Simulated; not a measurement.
# Li3Cu: the cost of one run

Program: an electronic-structure code. Level of theory: DFT PBEsol, scalar-relativistic, plane waves, PAW. These are calculated values, not measurements.

**1. The structure to begin with**

The structure is tetragonal, space group I4/mmm (No. 139). The conventional cell has a = 4.047 Å, b = 4.047 Å, c = 7.184 Å, α = 90.00°, β = 90.00°, γ = 90.00°. Li (site symmetry -4m2) is surrounded by 8 Li at 2.71 to 2.86 Å and 4 Cu at 2.71 Å. Li (site symmetry 4/mmm) is surrounded by 8 Li at 2.71 Å and 4 Cu at 2.86 Å. Around Cu (site symmetry 4/mmm) lie 12 Li at 2.71 to 2.86 Å.

Structure file:

```cif
data_structure
_symmetry_space_group_name_H-M 'I4/mmm'
_symmetry_Int_Tables_number 139
_cell_length_a 4.0468
_cell_length_b 4.0468
_cell_length_c 7.1844
_cell_angle_alpha 90.000
_cell_angle_beta 90.000
_cell_angle_gamma 90.000
_cell_volume 117.65
loop_
_atom_site_label
_atom_site_type_symbol
_atom_site_symmetry_multiplicity
_atom_site_Wyckoff_symbol
_atom_site_fract_x
_atom_site_fract_y
_atom_site_fract_z
_atom_site_occupancy
Li1 Li 4 d 0.00000 0.50000 0.25000 1
Li2 Li 2 b 0.50000 0.50000 0.00000 1
Cu1 Cu 2 a 0.00000 0.00000 0.00000 1
```

The structure comes from the Materials Project (structure only).

**2. A change within the space group**

What differs from the listed cell: strain xx, yy, zz, yz, xz, xy = -3.1, -3.1, +5.9, +0.0, +0.0, +0.0 %.

File input.yaml:

```yaml
crystal:
  lattice:
    - [-1.9603293574, 1.9603293574, 3.8035678539]
    - [1.9603293574, -1.9603293574, 3.8035678539]
    - [1.9603293574, 1.9603293574, -3.8035678539]
  atoms:
    - { symbol: Li, position: [0.75, 0.25, 0.5] }
    - { symbol: Li, position: [0.25, 0.75, 0.5] }
    - { symbol: Li, position: [0.5, 0.5, 0.0] }
    - { symbol: Cu, position: [0.0, 0.0, 0.0] }
basis:
  ecutwfc: 420
kpoints:
  mp_grid: { grid: [14, 14, 14] }
hamiltonian:
  xc: pbesol
scf:
  occupations: { method: gaussian, width: 0.1 }
output:
  forces: true
  stress: true
  eigenvalues: true
  populations: true
```

**Question.** How long does this run take on 1 thread of an x86-64 CPU, shared host, and how much memory does it need?

About 8.4 s, with a peak of 0.54 GiB.
